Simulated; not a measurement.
**LiIn2: structure types compared**

2 trial structures of LiIn2 are relaxed, then compared.

Program: an electronic-structure code. Level of theory: DFT PBE, scalar-relativistic, plane waves, PAW. These are calculated values, not measurements.

### Step 1. The starting structure

Symmetry: P4_2/nmc, No. 137, tetragonal system. The conventional cell has a = 4.700 Å, b = 4.700 Å, c = 6.766 Å, α = 90.00°, β = 90.00°, γ = 90.00°. Around Li (site symmetry -4m2) lie 8 In at 2.72 to 3.09 Å. In (site symmetry 2mm) has 4 Li at 2.72 to 3.09 Å as nearest neighbours.

As a file:

```
CELL_PARAMETERS angstrom
4.69992 0.00000 0.00000
0.00000 4.69992 0.00000
0.00000 0.00000 6.76608
ATOMIC_POSITIONS crystal
Li 0.00000 0.00000 0.00000
Li 0.50000 0.50000 0.50000
In 0.00000 0.50000 0.20300
In 0.00000 0.50000 0.70300
In 0.50000 0.00000 0.29700
In 0.50000 0.00000 0.79700
```

This is candidate A: tetragonal zirconia type (P4_2/nmc, No. 137).

### Step 2. Probe: one point at the start (candidate A)

File input.yaml:

```yaml
crystal:
  lattice:
    - [4.6999220771, 0.0, 0.0]
    - [0.0, 4.6999220771, 0.0]
    - [0.0, 0.0, 6.7660789725]
  atoms:
    - { symbol: Li, position: [0.0, 0.0, 0.0] }
    - { symbol: Li, position: [0.5, 0.5, 0.5] }
    - { symbol: In, position: [0.0, 0.5, 0.203] }
    - { symbol: In, position: [0.0, 0.5, 0.703] }
    - { symbol: In, position: [0.5, 0.0, 0.297] }
    - { symbol: In, position: [0.5, 0.0, 0.797] }
basis:
  ecutwfc: 420
kpoints:
  mp_grid: { grid: [4, 4, 4] }
hamiltonian:
  xc: pbe
scf:
  occupations: { method: gaussian, width: 0.1 }
  lower_state_search: "off"
output:
  forces: true
  stress: true
  eigenvalues: true
```

Started as:

```sh
dft run input.yaml --threads 1 --pin off --max-ram 2560MiB --backend cpu --events-out ev --progress --plain --runs-dir out
```

Log, cut to the lines that bear on the results:

```text
[...]
SCF converged after 8 iterations
Free energy (F): -22801.038504 eV
[...]
E sigma→0 (E₀):  -22801.031606 eV
Entropy (-TS):   -0.013796 eV (-2.299 meV/atom)
Fermi energy:    7.257602 eV
[...]
--- Forces (eV/Å), atoms counted from 1 ---
  atom   1  Li     0.00000000     0.00000000    -0.00000000
  atom   2  Li     0.00000000     0.00000000     0.00000000
  atom   3  In     0.00000000     0.00000000     0.40068039
  atom   4  In     0.00000000     0.00000000     0.40068039
  atom   5  In     0.00000000     0.00000000    -0.40068039
  atom   6  In     0.00000000     0.00000000    -0.40068039
[...]
--- Stress (GPa, compression-positive) ---
       -0.869933       0.000000       0.000000
        0.000000      -0.869933       0.000000
        0.000000       0.000000      -1.454107
  P = ⅓ Tr σ = -1.0647 GPa (-10.647 kbar)
--- Band table (eV; the first three rows and the last of 18) ---
[...]
```

Wall time 5 s (1 thread of Arm Neoverse V2, shared host); peak memory 0.39 GiB.

The probe gives pressure -1.1 GPa, largest force 0.40 eV/Å, gap on this mesh none (metal). With stress or forces this large, a rough relaxation on a coarse mesh goes ahead of the careful one.

### Step 3. Coarse relaxation (candidate A)

Changes to input.yaml since step 2:

```diff
@@ -25 +25,6 @@
   eigenvalues: true
+relax:
+  adjacent_minimum: "off"
+  f_tol: 0.04
+  max_steps: 70
+  cell: { stress_tol: 0.4 }
```

Started as:

```sh
dft run input.yaml --threads 1 --pin off --max-ram 2560MiB --backend cpu --events-out ev --progress --plain --runs-dir out
```

Log:

```text
Warning: RAYON_NUM_THREADS=1 ignored (pool sized by the plan → 1); use --threads N
Engine: dft, aarch64-unknown-linux-gnu
Pseudopotentials: kind: paw
Pseudopotential: Li, paw, valence charge 3, recommended cutoff 420 eV (normal), Li.paw
Pseudopotential: In, paw, valence charge 13, recommended cutoff 420 eV (normal), In.paw
Functional definition: PBE
  parameter kappa = 0.804
  parameter beta = 0.06672455060314922
  exchange = pbe_x(kappa = kappa, mu = beta*pi^2/3)
  correlation = pbe_c(beta = beta)
Crystal: 6 atoms, lattice volume = 149.458 Å³
Basis set: ecut = 420 eV, 2911 PW (Γ), exchange–correlation on 64×64×96 points (8 copies of the dense FFT grid, shifted against one another)
Bands: 35, of which v1, the nominal top of the filled ones, is band 29 counted from 1 (28 counted from 0)
Symmetry: 16 space group operations
Space group: P42/nmc (ITA 137), of the structure as read, at distance tolerance 5.3e-5 Å
k-points: 18 of 64
Non-local potential: Li, projectors of the file, l = 0: 3, l = 1: 2, l = 2: 1
Non-local potential: In, projectors of the file, l = 0: 2, l = 1: 2, l = 2: 2, l = 3: 2
PAW form: soft (Blöchl's): semilocal exchange-correlation on the pseudo side does not see the compensation charge
PAW one-centre angular grid: Li, 110 points (default); XC on 64 Gauss nodes
PAW one-centre angular grid: In, 590 points (default); XC on 64 Gauss nodes
Initial density: superposition of atomic densities (neutral atoms: chi_scale 0, normalization atom), corrected by the library's trained network
Initial wavefunctions: pseudopotential atomic-orbital guess
Functional: x = pbe(κ = 0.804, μ = 0.2195149727645171), c = pbe(β = 0.06672455060314922)
SCF iter   1: F=—  HF=-22801.042970 eV  |F-HF|=—  |Δ(HF+E_count)|=         —  Δρ=1.03e-3  dr2=1.60e-3  ethr=1.77e-3  ⟨swp⟩=7.1  Hψ=2649  notcnv=0  defer=1
preconditioner: auto → Kerker (q_TF=auto, 2.330 Å⁻¹)  [metal: Δε(μ)=0.061 eV  Ē_g=13.916 eV  σ=0.100 eV  W_gap=0.31  n_scr=36 (ndim 8)  ℏωp=22.3 eV  f_vac=0.007  D(μ)=2.74/eV (n_scr^D=14)]
SCF iter   2: F=—  HF=-22801.038498 eV  |F-HF|=—  |Δ(HF+E_count)|=   4.47e-3  Δρ=6.86e-4  dr2=8.87e-4  ethr=2.76e-6  ⟨swp⟩=2.0  Hψ=1244  notcnv=0
SCF iter   3: F=—  HF=-22801.038461 eV  |F-HF|=—  |Δ(HF+E_count)|=   3.73e-5  Δρ=3.26e-4  dr2=2.35e-4  ethr=1.53e-6  ⟨swp⟩=2.2  Hψ=1012  notcnv=0
SCF iter   4: F=—  HF=-22801.038509 eV  |F-HF|=—  |Δ(HF+E_count)|=   4.87e-5  Δρ=2.31e-4  dr2=6.87e-5  ethr=4.05e-7  ⟨swp⟩=2.1  Hψ=1077  notcnv=0
SCF iter   5: F=—  HF=-22801.038509 eV  |F-HF|=—  |Δ(HF+E_count)|=   5.39e-7  Δρ=9.86e-5  dr2=1.32e-5  ethr=1.18e-7  ⟨swp⟩=2.4  Hψ=1095  notcnv=0
SCF iter   6: F=—  HF=-22801.038504 eV  |F-HF|=—  |Δ(HF+E_count)|=   4.77e-6  Δρ=9.72e-6  dr2=2.41e-7  ethr=2.28e-8  ⟨swp⟩=2.0  Hψ=1100  notcnv=0
SCF iter   7: F=—  HF=-22801.038504 eV  |F-HF|=—  |Δ(HF+E_count)|=   2.22e-8  Δρ=8.89e-6  dr2=1.04e-7  ethr=1.72e-10  ⟨swp⟩=7.6  Hψ=2874  notcnv=0
SCF iter   8: F=-22801.038504 eV  HF=-22801.038504 eV  |F-HF|=9.46e-9  |Δ(HF+E_count)|=   1.98e-8  Δρ=2.93e-6  dr2=1.27e-8  ethr=1.72e-10  ⟨swp⟩=4.2  Hψ=1909  notcnv=0
SCF 1 converged in 8 iterations: F = -22801.038504 eV  dr2 = 1.27e-8
relax step   1: F+E_penalty+E_count = -22801.03850397 eV  Δ(F+E_penalty+E_count) = +0.000e0 eV  max|allowed force component| = 4.007e-1 eV/Å  Δτ_max = 0.0000 Å  P = -1.065 GPa  Ω = 149.458 Å³  (8 SCF iters, dr2 threshold 1.00e-7 eV, accepted)
Crystal: 6 atoms, lattice volume = 142.824 Å³
Basis set: ecut = 420 eV, 2799 PW (Γ), exchange–correlation on 64×64×96 points (8 copies of the dense FFT grid, shifted against one another)
Initial density: handed on by an earlier stage of this run
Initial wavefunctions: those handed on with the density
iter 1 solved again at ethr=5.46e-5 eV; its pass at ethr=3.10e-3 eV (dr2=3.17e-2 eV) is discarded
SCF iter   1: F=—  HF=-22801.317697 eV  |F-HF|=—  |Δ(HF+E_count)|=         —  Δρ=7.72e-3  dr2=3.15e-2  ethr=5.46e-5  ⟨swp⟩=1.6  Hψ=3554  notcnv=0
preconditioner: auto → Kerker (q_TF=auto, 2.348 Å⁻¹)  [metal: Δε(μ)=0.084 eV  Ē_g=14.106 eV  σ=0.100 eV  W_gap=0.40  n_scr=36 (ndim 8)  ℏωp=22.8 eV  f_vac=0.004  D(μ)=1.84/eV (n_scr^D=6)]
SCF iter   2: F=—  HF=-22801.310236 eV  |F-HF|=—  |Δ(HF+E_count)|=   7.46e-3  Δρ=4.14e-3  dr2=1.12e-2  ethr=5.43e-5  ⟨swp⟩=1.0  Hψ=630  notcnv=0
SCF iter   3: F=—  HF=-22801.307532 eV  |F-HF|=—  |Δ(HF+E_count)|=   2.70e-3  Δρ=4.70e-4  dr2=3.84e-4  ethr=1.94e-5  ⟨swp⟩=1.7  Hψ=795  notcnv=0
SCF iter   4: F=—  HF=-22801.307582 eV  |F-HF|=—  |Δ(HF+E_count)|=   5.02e-5  Δρ=1.21e-4  dr2=1.68e-5  ethr=6.62e-7  ⟨swp⟩=2.5  Hψ=1102  notcnv=0
SCF iter   5: F=—  HF=-22801.307597 eV  |F-HF|=—  |Δ(HF+E_count)|=   1.55e-5  Δρ=3.23e-5  dr2=2.20e-6  ethr=2.89e-8  ⟨swp⟩=2.7  Hψ=1127  notcnv=0
SCF iter   6: F=-22801.307599 eV  HF=-22801.307599 eV  |F-HF|=1.07e-7  |Δ(HF+E_count)|=   1.61e-6  Δρ=9.75e-6  dr2=3.25e-7  ethr=1.03e-9  ⟨swp⟩=6.2  Hψ=2508  notcnv=0
SCF 2 converged in 6 iterations: F = -22801.307599 eV  dr2 = 3.25e-7
relax step   2: F+E_penalty+E_count = -22801.30759915 eV  Δ(F+E_penalty+E_count) = -2.691e-1 eV  max|allowed force component| = 1.757e-1 eV/Å  Δτ_max = 0.1948 Å  P = -0.589 GPa  Ω = 142.824 Å³  energy of the carried Pulay correction = +1.239e-3 eV  (6 SCF iters, dr2 threshold 6.00e-7 eV, accepted)
Crystal: 6 atoms, lattice volume = 136.128 Å³
Basis set: ecut = 420 eV, 2669 PW (Γ), exchange–correlation on 64×64×96 points (8 copies of the dense FFT grid, shifted against one another)
iter 1 solved again at ethr=4.09e-5 eV; its pass at ethr=3.10e-3 eV (dr2=2.37e-2 eV) is discarded
SCF iter   1: F=—  HF=-22801.359609 eV  |F-HF|=—  |Δ(HF+E_count)|=         —  Δρ=6.56e-3  dr2=2.38e-2  ethr=4.09e-5  ⟨swp⟩=1.8  Hψ=3666  notcnv=0
preconditioner: auto → Resta (q_TF=auto, 2.367 Å⁻¹)  ε∞=3.7  [insulator: Δε(μ)=0.174 eV  Ē_g=14.248 eV  σ=0.100 eV  W_gap=0.57  n_scr=28 (ndim 8)  ℏωp=23.4 eV  f_vac=0.003  D(μ)=1.11/eV (n_scr^D=2)  ε∞_Penn≈3.7]
SCF iter   2: F=—  HF=-22801.353023 eV  |F-HF|=—  |Δ(HF+E_count)|=   6.59e-3  Δρ=3.35e-3  dr2=7.40e-3  ethr=4.09e-5  ⟨swp⟩=1.0  Hψ=630  notcnv=0
SCF iter   3: F=—  HF=-22801.350832 eV  |F-HF|=—  |Δ(HF+E_count)|=   2.19e-3  Δρ=2.55e-4  dr2=8.30e-5  ethr=1.28e-5  ⟨swp⟩=2.1  Hψ=767  notcnv=0
SCF iter   4: F=—  HF=-22801.350881 eV  |F-HF|=—  |Δ(HF+E_count)|=   4.88e-5  Δρ=8.26e-5  dr2=8.61e-6  ethr=1.43e-7  ⟨swp⟩=2.1  Hψ=1096  notcnv=0
SCF iter   5: F=-22801.350887 eV  HF=-22801.350886 eV  |F-HF|=2.97e-7  |Δ(HF+E_count)|=   5.83e-6  Δρ=1.63e-5  dr2=5.32e-7  ethr=1.03e-9  ⟨swp⟩=5.6  Hψ=3431  notcnv=0
SCF 3 converged in 5 iterations: F = -22801.350887 eV  dr2 = 5.32e-7
relax step   3: F+E_penalty+E_count = -22801.35088669 eV  Δ(F+E_penalty+E_count) = -4.329e-2 eV  max|allowed force component| = 5.513e-2 eV/Å  Δτ_max = 0.1570 Å  P = +0.864 GPa  Ω = 136.128 Å³  energy of the carried Pulay correction = +2.590e-3 eV  (5 SCF iters, dr2 threshold 6.00e-7 eV, accepted)
Crystal: 6 atoms, lattice volume = 139.391 Å³
Basis set: ecut = 420 eV, 2725 PW (Γ), exchange–correlation on 64×64×96 points (8 copies of the dense FFT grid, shifted against one another)
iter 1 solved again at ethr=3.74e-6 eV; its pass at ethr=3.10e-3 eV (dr2=2.17e-3 eV) is discarded
SCF iter   1: F=—  HF=-22801.364690 eV  |F-HF|=—  |Δ(HF+E_count)|=         —  Δρ=1.51e-3  dr2=2.27e-3  ethr=3.74e-6  ⟨swp⟩=1.8  Hψ=3848  notcnv=0
preconditioner: auto → Resta (q_TF=auto, 2.357 Å⁻¹)  ε∞=3.6  [insulator: Δε(μ)=0.167 eV  Ē_g=14.225 eV  σ=0.100 eV  W_gap=0.57  n_scr=28 (ndim 8)  ℏωp=23.1 eV  f_vac=0.006  D(μ)=1.27/eV (n_scr^D=2)  ε∞_Penn≈3.6]
SCF iter   2: F=—  HF=-22801.364057 eV  |F-HF|=—  |Δ(HF+E_count)|=   6.33e-4  Δρ=7.89e-4  dr2=6.96e-4  ethr=3.74e-6  ⟨swp⟩=2.1  Hψ=1118  notcnv=0
SCF iter   3: F=—  HF=-22801.363862 eV  |F-HF|=—  |Δ(HF+E_count)|=   1.95e-4  Δρ=9.82e-5  dr2=2.11e-5  ethr=1.20e-6  ⟨swp⟩=2.0  Hψ=757  notcnv=0
SCF iter   4: F=—  HF=-22801.363880 eV  |F-HF|=—  |Δ(HF+E_count)|=   1.78e-5  Δρ=2.86e-5  dr2=1.55e-6  ethr=3.65e-8  ⟨swp⟩=2.1  Hψ=1091  notcnv=0
SCF iter   5: F=-22801.363880 eV  HF=-22801.363880 eV  |F-HF|=5.36e-8  |Δ(HF+E_count)|=   8.46e-7  Δρ=9.57e-6  dr2=1.65e-7  ethr=1.03e-9  ⟨swp⟩=7.2  Hψ=2618  notcnv=0
SCF 4 converged in 5 iterations: F = -22801.363880 eV  dr2 = 1.65e-7
relax step   4: F+E_penalty+E_count = -22801.36388044 eV  Δ(F+E_penalty+E_count) = -1.299e-2 eV  max|allowed force component| = 4.007e-3 eV/Å  Δτ_max = 0.0312 Å  P = +0.034 GPa  Ω = 139.391 Å³  energy of the carried Pulay correction = +1.918e-3 eV  (5 SCF iters, dr2 threshold 6.00e-7 eV, accepted)
Basis set: ecut = 420 eV, 2725 PW (Γ), exchange–correlation on 64×64×90 points (8 copies of the dense FFT grid, shifted against one another)
Initial wavefunctions: pseudopotential atomic-orbital guess (no wavefunctions were taken with the density)
iter 1 solved again at ethr=6.98e-7 eV; its pass at ethr=3.10e-3 eV (dr2=4.05e-4 eV) is discarded
SCF iter   1: F=—  HF=-22801.361939 eV  |F-HF|=—  |Δ(HF+E_count)|=         —  Δρ=1.16e-4  dr2=3.63e-6  ethr=6.98e-7  ⟨swp⟩=2.3  Hψ=4007  notcnv=0
preconditioner: auto → Resta (q_TF=auto, 2.357 Å⁻¹)  ε∞=3.6  [insulator: Δε(μ)=0.169 eV  Ē_g=14.207 eV  σ=0.100 eV  W_gap=0.58  n_scr=28 (ndim 8)  ℏωp=23.1 eV  f_vac=0.005  D(μ)=1.27/eV (n_scr^D=2)  ε∞_Penn≈3.6]
SCF iter   2: F=—  HF=-22801.361960 eV  |F-HF|=—  |Δ(HF+E_count)|=   2.10e-5  Δρ=5.51e-5  dr2=8.04e-7  ethr=6.26e-9  ⟨swp⟩=2.0  Hψ=1147  notcnv=0
SCF iter   3: F=—  HF=-22801.361960 eV  |F-HF|=—  |Δ(HF+E_count)|=   6.58e-7  Δρ=1.15e-5  dr2=6.65e-8  ethr=1.39e-9  ⟨swp⟩=2.2  Hψ=1099  notcnv=0
SCF iter   4: F=-22801.361960 eV  HF=-22801.361960 eV  |F-HF|=2.64e-9  |Δ(HF+E_count)|=   4.23e-8  Δρ=9.88e-7  dr2=3.03e-9  ethr=6.62e-12  ⟨swp⟩=4.9  Hψ=2871  notcnv=0
SCF 5 converged in 4 iterations: F = -22801.361960 eV  dr2 = 3.03e-9
relax step   5: F+E_penalty+E_count = -22801.36196029 eV  Δ(F+E_penalty+E_count) = +1.920e-3 eV  max|allowed force component| = 3.985e-3 eV/Å  Δτ_max = 0.0000 Å  P = +0.032 GPa  Ω = 139.391 Å³  stress off target by 8.61e-2 GPa  SCF on the basis re-selected at this cell (its energy is not comparable with the rows above)  (4 SCF iters)
basis re-selected at this cell: Δ(F+E_penalty+E_count) = +1.920e-3 eV, ΔP = -0.002 GPa vs the last step (what re-selecting the basis moved, of the pressure what is left beyond the Pulay correction that the steps carried, after the strain that the cell walked since its last selection, with what the two solves' SCF thresholds leave and, on support functions, any second-order correction that the steps lacked; it is no measure of the basis error at this ecutwfc). The dense FFT grid was sized anew with the basis: this SCF ran on 32×32×45 points, the steps before it on 32×32×48, so part of this shift can come from that change (see relax.cell in the input reference). This SCF's stress stands 8.61e-2 GPa from its target on what of the cell is left free (relax.cell.stress_tol is 4.00e-1 GPa) and its largest allowed force component is 3.98e-3 eV/Å (relax.f_tol is 4.00e-2 eV/Å): within both
SCF converged after 4 iterations
Free energy (F): -22801.361960 eV
Harris-Foulkes:  -22801.361960 eV  (|F-HF|=2.64e-9)
Internal energy: -22801.355597 eV  (E = F + TS)
E sigma→0 (E₀):  -22801.358779 eV
Entropy (-TS):   -0.006363 eV (-1.060 meV/atom)
Fermi energy:    8.018583 eV
--- Per-component energies (eV) ---
  E_band       = -358.501411
  E_kinetic    = 1011.508549
  E_local      = -5041.419933  (includes V_loc(G=0)·N_el)
  E_nonlocal   = 1397.354355
  E_hartree    = 1963.568899
  E_xc         = -884.072713
  E_vxc        = -426.214687  (∫ρ·V_xc dr)
  E_paw        = -16653.875337  (= ΣΔE_a)
  E_vpaw       = -1226.868415  (= ΣTr[D̂ρ^β])
  E_aug_tail   = 0.000140  (compensation charges beyond the density's cutoff)
  E_ewald      = -4594.419557
  E_smearing   = -0.006363  (= −TS)
  E_closure    = -0.000000  (closes the sum)
  Σ components = -22801.361960   (vs F -22801.361960, Δ=0.00e0)
--- Forces (eV/Å), atoms counted from 1 ---
  atom   1  Li     0.00000000     0.00000000    -0.00000000
  atom   2  Li     0.00000000     0.00000000    -0.00000000
  atom   3  In     0.00000000     0.00000000    -0.00398499
  atom   4  In     0.00000000     0.00000000    -0.00398499
  atom   5  In     0.00000000     0.00000000     0.00398499
  atom   6  In     0.00000000     0.00000000     0.00398499
  max |Σ_I F_I| component: 6.94e-18 eV/Å
--- Stress (GPa, compression-positive) ---
        0.086075       0.000000       0.000000
        0.000000       0.086075       0.000000
        0.000000       0.000000      -0.076622
  P = ⅓ Tr σ = 0.0318 GPa (0.318 kbar)
--- Band table (eV; the first three rows and the last of 18) ---
  k-point 0: bands = ["-38.4345", "-38.4343", "-6.9124", "-6.9084", "-6.8797", "-6.7971", "-6.7764", "-6.7761", "-6.7761", "-6.7428", "-6.6243", "-6.6243", "-6.5957", "-6.5957", "-6.5827", "-6.5086", "-6.4971", "-6.4955", "-6.4955", "-6.3597", "-6.3517", "-6.3315", "-0.5539", "2.1051", "4.6947", "5.1215", "6.3778", "6.3778", "8.5795", "9.0590", "9.1209", "9.1209", "11.2727", "11.4533", "11.4533"]
  k-point 1: bands = ["-38.4344", "-38.4343", "-6.9042", "-6.8839", "-6.8634", "-6.7941", "-6.7794", "-6.7505", "-6.7505", "-6.6838", "-6.6300", "-6.6239", "-6.6239", "-6.6047", "-6.6047", "-6.5145", "-6.5145", "-6.5070", "-6.4988", "-6.3929", "-6.3585", "-6.3529", "-0.3401", "1.3156", "5.3311", "5.9433", "6.6275", "6.6275", "7.1168", "8.3819", "8.3819", "10.6582", "11.0790", "11.3831", "12.2728"]
  k-point 2: bands = ["-38.4344", "-38.4344", "-6.8941", "-6.8941", "-6.7873", "-6.7873", "-6.7454", "-6.7454", "-6.6878", "-6.6878", "-6.6875", "-6.6875", "-6.5603", "-6.5603", "-6.5600", "-6.5600", "-6.5397", "-6.5397", "-6.5027", "-6.5027", "-6.3557", "-6.3557", "0.3013", "0.3013", "5.9802", "5.9802", "7.3407", "7.3407", "7.3418", "7.3418", "8.2716", "8.2716", "11.7333", "11.7333", "13.5326"]
  k-point 17: bands = ["-38.4343", "-38.4343", "-6.7842", "-6.7842", "-6.7842", "-6.7842", "-6.7081", "-6.7081", "-6.7027", "-6.7027", "-6.6184", "-6.6184", "-6.6184", "-6.6184", "-6.5495", "-6.5495", "-6.5434", "-6.5434", "-6.4979", "-6.4979", "-6.4979", "-6.4979", "2.8925", "2.8925", "2.8925", "2.8925", "5.3214", "5.3214", "5.4741", "5.4741", "10.7548", "10.7548", "10.7548", "10.7548", "13.1519"]
--- Relaxed structure (4 steps of the walk, 4 accepted, 1 SCFs on fresh bases) ---
  F+E_penalty+E_count = -22801.36196029 eV   max|allowed force component| = 3.985e-3 eV/Å   (the final SCF, on the basis selected at the relaxed cell)
  cell:  # Å, volume = 139.3913 Å³
    - [4.633720822026237, 5.116970800385891e-34, 0.0]
    - [5.116970800385891e-34, 4.633720822026237, 0.0]
    - [0.0, 0.0, 6.491960256755473]
  atoms:
    - { symbol: Li, position: [7.950141828988191e-36, -3.201399394223432e-36, -6.836942471515743e-19] }
    - { symbol: Li, position: [0.5, 0.5, 0.5] }
    - { symbol: In, position: [1.627378025396911e-35, 0.5, 0.2503860775970379] }
    - { symbol: In, position: [-2.790553138631426e-35, 0.5, 0.7503860775970378] }
    - { symbol: In, position: [0.5, 7.043078667291539e-36, 0.24961392240296204] }
    - { symbol: In, position: [0.5, -6.402798788447009e-37, 0.7496139224029622] }
```

Run time: 24 s. Hardware: 1 thread of Arm Neoverse V2, shared host; peak memory 0.41 GiB.

Step by step:

| step | energy from step 1 (eV/cell) | largest force component (eV/Å) | pressure (GPa) | volume (Å³) |
| --- | --- | --- | --- | --- |
| 1 | 0.0000 | 0.4007 | -1.06 | 149.46 |
| 2 | -0.2691 | 0.1757 | -0.59 | 142.82 |
| 3 | -0.3124 | 0.0551 | 0.86 | 136.13 |
| 4 | -0.3254 | 0.0040 | 0.03 | 139.39 |
| 5 | -0.3235 | 0.0040 | 0.03 | 139.39 |

Step 1 is the start. Step 5 repeats the geometry before it on a plane-wave basis chosen anew for that cell, so its energy need not be comparable with the rows above.

|  | before | after | change |
| --- | --- | --- | --- |
| a (Å) | 4.700 | 4.634 | -1.4 % |
| b (Å) | 4.700 | 4.634 | -1.4 % |
| c (Å) | 6.766 | 6.492 | -4.1 % |
| volume (Å³/atom) | 24.91 | 23.23 | -6.7 % |
| shortest distance (Å) | 2.722 | 2.827 | +3.9 % |
| space group (0.01 Å) | P4_2/nmc | I4/mmm | changed |

Forces and stress were held to the start's 16 operations: a distortion of lower symmetry was not tested.

(Part 1 of 3 ends here.)
